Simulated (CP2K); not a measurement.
# C2H4O2Si (SMILES C=C1O[SiH2]O1): levels of theory compared

Wanted: a comparison of 4 runs (B3LYP/6-31G*, PBE/TZV2P-MOLOPT-PBE-GTH, PBE0/TZV2P-MOLOPT-PBE0-GTH, revPBE-D3(BJ)/TZV2P-MOLOPT-PBE-GTH) of C2H4O2Si. 

The calculation is run with CP2K 2026.2.

7 further runs of the same task are left out: 4 that didn't finish, 3 set aside as unsound or not needed.

### 1 The molecule

The species is C2H4O2Si (9 atoms), meant as a singlet with charge 0. As SMILES, `C=C1O[SiH2]O1`. The shape is that of a PBE0-D4/def2-TZVP optimisation.

Bond lengths: C1–C2 1.319 Å, C2–O3 1.381 Å, O3–Si4 1.676 Å, C2–O5 1.381 Å, Si4–O5 1.676 Å, C1–H6 1.079 Å, C1–H7 1.079 Å, Si4–H8 1.478 Å, Si4–H9 1.478 Å. Some angles: C1–C2–O3 128.1°, C1–C2–O5 128.1°, O3–C2–O5 103.9°, C2–O3–Si4 87.6°, O3–Si4–O5 80.9°, C2–O5–Si4 87.6°, C2–C1–H6 119.7°, C2–C1–H7 119.7°, O3–Si4–H8 115.3°, O3–Si4–H9 115.3°.

### 2 A single-point energy at B3LYP/6-31G(d) (spherical functions) (run 1)

File mol.inp:

```
&GLOBAL
    PROJECT_NAME mol
    RUN_TYPE ENERGY
    PRINT_LEVEL MEDIUM
&END GLOBAL

&FORCE_EVAL
    METHOD QUICKSTEP
    &DFT
        BASIS_SET_FILE_NAME ./6_31gs.basis
        POTENTIAL_FILE_NAME POTENTIAL
        CHARGE 0
        MULTIPLICITY 1
        &QS
            METHOD GAPW
            EPS_DEFAULT 1.0E-10
        &END QS
        &MGRID
            CUTOFF 280
            REL_CUTOFF 50
            NGRIDS 4
        &END MGRID
        &POISSON
            PERIODIC NONE
            POISSON_SOLVER MULTIPOLE
        &END POISSON
        &SCF
            SCF_GUESS ATOMIC
            EPS_SCF 1.0E-07
            MAX_SCF 80
            ADDED_MOS 3
            &DIAGONALIZATION
                ALGORITHM STANDARD
            &END DIAGONALIZATION
            &MIXING
                METHOD DIRECT_P_MIXING
                ALPHA 0.4
            &END MIXING
        &END SCF
        &XC
            &XC_FUNCTIONAL
                &HYB_GGA_XC_B3LYP
                &END HYB_GGA_XC_B3LYP
            &END XC_FUNCTIONAL
            &HF
                FRACTION 0.2
                &SCREENING
                    EPS_SCHWARZ 1.0E-10
                    SCREEN_ON_INITIAL_P F
                &END SCREENING
                &INTERACTION_POTENTIAL
                    POTENTIAL_TYPE COULOMB
                &END INTERACTION_POTENTIAL
                &MEMORY
                    MAX_MEMORY 1050
                &END MEMORY
            &END HF
        &END XC
        &PRINT
            &MOMENTS
                PERIODIC F
                REFERENCE COM
                MAX_MOMENT 1
            &END MOMENTS
            &MO ON
                ENERGIES T
                OCCUPATION_NUMBERS T
                NDIGITS 6
                &EACH
                    QS_SCF 0
                &END EACH
                ADD_LAST NUMERIC
            &END MO
            &LOWDIN ON
            &END LOWDIN
            &HIRSHFELD OFF
            &END HIRSHFELD
        &END PRINT
    &END DFT
    &SUBSYS
        &CELL
            ABC [angstrom] 9.8 11.3 11.1
            PERIODIC NONE
        &END CELL
        &COORD
            C      5.722200     6.795900     4.358150
            C      5.352200     5.820500     5.164850
            O      4.609700     5.911000     6.325950
            Si     4.754900     4.246900     6.466050
            O      5.616600     4.470100     5.045650
            H      5.438000     7.812200     4.583250
            H      6.306200     6.570000     3.479350
            H      3.493800     3.487800     6.328550
            H      5.549000     3.775900     7.620650
        &END COORD
        &KIND C
            BASIS_SET 6-31Gs
            POTENTIAL ALL
            LEBEDEV_GRID 194
            RADIAL_GRID 100
        &END KIND
        &KIND O
            BASIS_SET 6-31Gs
            POTENTIAL ALL
            LEBEDEV_GRID 194
            RADIAL_GRID 100
        &END KIND
        &KIND Si
            BASIS_SET 6-31Gs
            POTENTIAL ALL
            LEBEDEV_GRID 194
            RADIAL_GRID 100
        &END KIND
        &KIND H
            BASIS_SET 6-31Gs
            POTENTIAL ALL
            LEBEDEV_GRID 194
            RADIAL_GRID 100
        &END KIND
    &END SUBSYS
&END FORCE_EVAL
```

Started as:

```
$ OMP_NUM_THREADS=1 cp2k.psmp -i mol.inp > mol.out 2>&1
```

The log of the run:

```text
CP2K| version string:                                       CP2K version 2026.2
[...]
 GLOBAL| Method name                                                        CP2K
[...]
 GLOBAL| Run type                                                         ENERGY
[...]
 DFT| Spin restricted Kohn-Sham (RKS) calculation                            RKS
 DFT| Multiplicity                                                             1
[...]
 DFT| Charge                                                                   0
[...]
 FUNCTIONAL| HYB_GGA_XC_B3LYP:
[...]
 QS| Method:                                                                GAPW
[...]
 QS| Density cutoff [a.u.]:                                                140.0
[...]
 QS| Relative density cutoff [a.u.]:                                        25.0
[...]
                             - Atoms:                                          9
[...]
                             - Spherical basis functions:                     82
[...]
 Number of electrons:                                                         46
[...]
     1 P_Mix/Diag. 0.40E+00    4.7     0.63436996      -519.6264038714 -5.20E+02
[...]
    15 DIIS/Diag.  0.31E-07    1.4     0.00000006      -518.5640639005 -1.14E-13
  *** SCF run converged in    15 steps ***
[...]
  Overlap energy of the core charge distribution:               0.00000879475881
  Self energy of the core charge distribution:               -335.34803677404460
  Core Hamiltonian energy:                                   -187.03307367511215
  Hartree energy:                                             101.58317533307682
  Exchange-correlation energy:                                -14.80586918516318
  Hartree-Fock Exchange energy:                                -9.74342646978377
[...]
                     Mulliken Population Analysis
 #  Atom  Element  Kind  Atomic population                           Net charge
       1     C        1          6.465236                             -0.465236
       2     C        1          5.331667                              0.668333
       3     O        2          8.578768                             -0.578768
       4     Si       3         13.196419                              0.803581
       5     O        2          8.579054                             -0.579054
       6     H        4          0.845876                              0.154124
       7     H        4          0.845671                              0.154329
       8     H        4          1.078550                             -0.078550
       9     H        4          1.078759                             -0.078759
 # Total charge                             46.000000                 -0.000000
[...]
  Dipole moment [Debye]
    X= -0.5680999E+00 Y= -0.1486524E+01 Z=  0.1230266E+01  Total=      2.0114783
 ENERGY| Total FORCE_EVAL ( QS ) energy [hartree]           -518.564063900509950
[...]
```

It took 26 s on 1 thread of Arm Neoverse V2, shared host; peak memory 0.71 GiB.

### 3 A single-point energy at PBE/TZV2P-MOLOPT-PBE-GTH (core potential) (run 2)

File run.inp:

```
&GLOBAL
    PROJECT_NAME run
    RUN_TYPE ENERGY
    PRINT_LEVEL MEDIUM
&END GLOBAL

&FORCE_EVAL
    METHOD Quickstep
    &DFT
        BASIS_SET_FILE_NAME BASIS_MOLOPT_UZH
        POTENTIAL_FILE_NAME POTENTIAL_UZH
        CHARGE 0
        MULTIPLICITY 1
        &QS
            METHOD GPW
            EPS_DEFAULT 1.0E-10
        &END QS
        &MGRID
            CUTOFF 400
            REL_CUTOFF 50
            NGRIDS 4
        &END MGRID
        &POISSON
            PERIODIC NONE
            POISSON_SOLVER MULTIPOLE
        &END POISSON
        &SCF
            SCF_GUESS ATOMIC
            EPS_SCF 1.0E-06
            MAX_SCF 100
            ADDED_MOS 5
            &DIAGONALIZATION
                ALGORITHM STANDARD
            &END DIAGONALIZATION
            &MIXING
                METHOD BROYDEN_MIXING
                ALPHA 0.3
                NBUFFER 8
            &END MIXING
        &END SCF
        &XC
            &XC_FUNCTIONAL PBE
            &END XC_FUNCTIONAL
        &END XC
        &PRINT
            &MOMENTS
                PERIODIC F
                REFERENCE COM
                MAX_MOMENT 1
            &END MOMENTS
            &MO ON
                ENERGIES T
                OCCUPATION_NUMBERS T
                NDIGITS 6
                &EACH
                    QS_SCF 0
                &END EACH
                ADD_LAST NUMERIC
            &END MO
            &HIRSHFELD OFF
            &END HIRSHFELD
        &END PRINT
    &END DFT
    &SUBSYS
        &CELL
            ABC [angstrom] 9.8 11.3 11.1
            PERIODIC NONE
        &END CELL
        &COORD
            C      5.722200     6.795900     4.358150
            C      5.352200     5.820500     5.164850
            O      4.609700     5.911000     6.325950
            Si     4.754900     4.246900     6.466050
            O      5.616600     4.470100     5.045650
            H      5.438000     7.812200     4.583250
            H      6.306200     6.570000     3.479350
            H      3.493800     3.487800     6.328550
            H      5.549000     3.775900     7.620650
        &END COORD
        &KIND C
            BASIS_SET TZV2P-MOLOPT-PBE-GTH-q4
            POTENTIAL GTH-PBE-q4
        &END KIND
        &KIND O
            BASIS_SET TZV2P-MOLOPT-PBE-GTH-q6
            POTENTIAL GTH-PBE-q6
        &END KIND
        &KIND Si
            BASIS_SET TZV2P-MOLOPT-PBE-GTH-q4
            POTENTIAL GTH-PBE-q4
        &END KIND
        &KIND H
            BASIS_SET TZV2P-MOLOPT-PBE-GTH-q1
            POTENTIAL GTH-PBE-q1
        &END KIND
    &END SUBSYS
&END FORCE_EVAL
```

Started as:

```
$ OMP_NUM_THREADS=1 cp2k.psmp -i run.inp > run.out 2>&1
```

The log of the run, cut to the lines that bear on the results:

```text
CP2K| version string:                                       CP2K version 2026.2
[...]
 GLOBAL| Method name                                                        CP2K
[...]
 GLOBAL| Run type                                                         ENERGY
[...]
 DFT| Spin restricted Kohn-Sham (RKS) calculation                            RKS
 DFT| Multiplicity                                                             1
[...]
 DFT| Charge                                                                   0
[...]
 FUNCTIONAL| PBE:
 QS| Method:                                                                 GPW
[...]
 QS| Density cutoff [a.u.]:                                                200.0
[...]
 QS| Relative density cutoff [a.u.]:                                        25.0
[...]
                             - Atoms:                                          9
[...]
                             - Spherical basis functions:                    201
[...]
 Number of electrons:                                                         28
[...]
     1 NoMix/Diag. 0.30E+00    1.5     0.76443548       -49.4934415442 -4.95E+01
[...]
    24 Broy./Diag. 0.30E+00    1.8     0.00000089       -49.7265342696  7.34E-07
  *** SCF run converged in    24 steps ***
[...]
  Overlap energy of the core charge distribution:               0.00000214264231
  Self energy of the core charge distribution:               -125.63037847985677
  Core Hamiltonian energy:                                     36.44730129960754
  Hartree energy:                                              52.64270797723799
  Exchange-correlation energy:                                -13.18616720927509
  Total energy:                                               -49.72653426964403
[...]
                     Mulliken Population Analysis
 #  Atom  Element  Kind  Atomic population                           Net charge
       1     C        1          4.040331                             -0.040331
       2     C        1          3.367697                              0.632303
       3     O        2          6.587181                             -0.587181
       4     Si       3          3.215955                              0.784045
[...]
  Dipole moment [Debye]
    X= -0.5629429E+00 Y= -0.1467029E+01 Z=  0.1215962E+01  Total=      1.9868673
 ENERGY| Total FORCE_EVAL ( QS ) energy [hartree]            -49.726534269644027
[...]
```

It took 44 s on 1 thread of Arm Neoverse V2, shared host; peak memory 1.6 GiB.

(Continued in part 2 of 2.)
